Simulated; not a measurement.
# SrInH3: a trial structure relaxed

Where does this trial cell of SrInH3 go when cell and atoms are let free?

Computed with an electronic-structure code (DFT PBE, scalar-relativistic, plane waves, PAW, unless a step's input says otherwise).

**1. The system as given**

Symmetry: P4/mmm, No. 123, tetragonal system. The conventional cell has a = 4.034 Å, b = 4.034 Å, c = 4.534 Å, α = 90.00°, β = 90.00°, γ = 90.00°. Around Sr (site symmetry 4/mmm) lie 12 H at 2.85 to 3.03 Å. In (site symmetry 4/mmm) is surrounded by 6 H at 2.02 to 2.27 Å. H (site symmetry 4/mmm) is surrounded by 2 In at 2.27 Å and 4 Sr at 2.85 Å. H (site symmetry mmm) is surrounded by 2 In at 2.02 Å.

Structure file:

```cif
data_structure
_symmetry_space_group_name_H-M 'P4/mmm'
_symmetry_Int_Tables_number 123
_cell_length_a 4.0345
_cell_length_b 4.0345
_cell_length_c 4.5342
_cell_angle_alpha 90.000
_cell_angle_beta 90.000
_cell_angle_gamma 90.000
_cell_volume 73.80
loop_
_atom_site_label
_atom_site_type_symbol
_atom_site_symmetry_multiplicity
_atom_site_Wyckoff_symbol
_atom_site_fract_x
_atom_site_fract_y
_atom_site_fract_z
_atom_site_occupancy
Sr1 Sr 1 d 0.50000 0.50000 0.50000 1
In1 In 1 a 0.00000 0.00000 0.00000 1
H1 H 1 b 0.00000 0.00000 0.50000 1
H2 H 2 f 0.00000 0.50000 0.00000 1
```

The cell is invented: species swapped into a database cell of KCrF3 (P4/mmm, No. 123), with Sr on the K sites, In on the Cr sites and H on the F sites. Its size is a rough estimate.

**2. The guess as it stands, on a coarse mesh**

File input.yaml:

```yaml
crystal:
  lattice:
    - [4.03446711, 0.0, 0.0]
    - [0.0, 4.03446711, 0.0]
    - [0.0, 0.0, 4.53416895]
  atoms:
    - { symbol: Sr, position: [0.5, 0.5, 0.5] }
    - { symbol: In, position: [0.0, 0.0, 0.0] }
    - { symbol: H, position: [0.0, 0.0, 0.5] }
    - { symbol: H, position: [0.0, 0.5, 0.0] }
    - { symbol: H, position: [0.5, 0.0, 0.0] }
basis:
  ecutwfc: 420
kpoints:
  mp_grid: { grid: [4, 4, 4] }
hamiltonian:
  xc: pbe
scf:
  occupations: { method: gaussian, width: 0.1 }
  lower_state_search: "off"
output:
  forces: true
  stress: true
  eigenvalues: true
```

Started as:

```console
> dft run input.yaml --threads 1 --pin off --max-ram 2560MiB --backend cpu --events-out ev --progress --plain --runs-dir out
```

What it wrote (excerpt; [...] marks lines left out):

```text
[...]
SCF converged after 7 iterations
Free energy (F): -9189.159417 eV
[...]
E sigma→0 (E₀):  -9189.152521 eV
Entropy (-TS):   -0.013792 eV (-2.758 meV/atom)
Fermi energy:    9.002345 eV
[...]
--- Forces (eV/Å), atoms counted from 1 ---
  atom   1  Sr     0.00000000    -0.00000000     0.00000000
  atom   2  In    -0.00000000    -0.00000000     0.00000000
  atom   3  H     -0.00000000     0.00000000     0.00000000
  atom   4  H      0.00000000     0.00000000     0.00000000
  atom   5  H      0.00000000     0.00000000     0.00000000
[...]
--- Stress (GPa, compression-positive) ---
        0.223196       0.000000       0.000000
        0.000000       0.223196       0.000000
        0.000000       0.000000       5.762755
  P = ⅓ Tr σ = 2.0697 GPa (20.697 kbar)
--- Band table (eV; the first three rows and the last of 18) ---
  k-point 0: bands = ["-28.1152", "-10.1259", "-10.0300", "-10.0300", "-6.5064", "-6.2965", "-6.1809", "-6.1328", "-6.1328", "-1.2238", "5.0353", "5.7895", "8.6924", "10.0488", "10.0488", "10.9090", "11.9663", "12.3097"]
[...]
```

Wall time 1.6 s (1 thread of Arm Neoverse V2, shared host); peak memory 0.31 GiB.

From the probe: pressure 2.1 GPa, largest force 0.00 eV/Å, gap on this mesh none (metal). The coarse relaxation is skipped.

(Continued in part 2 of 3.)
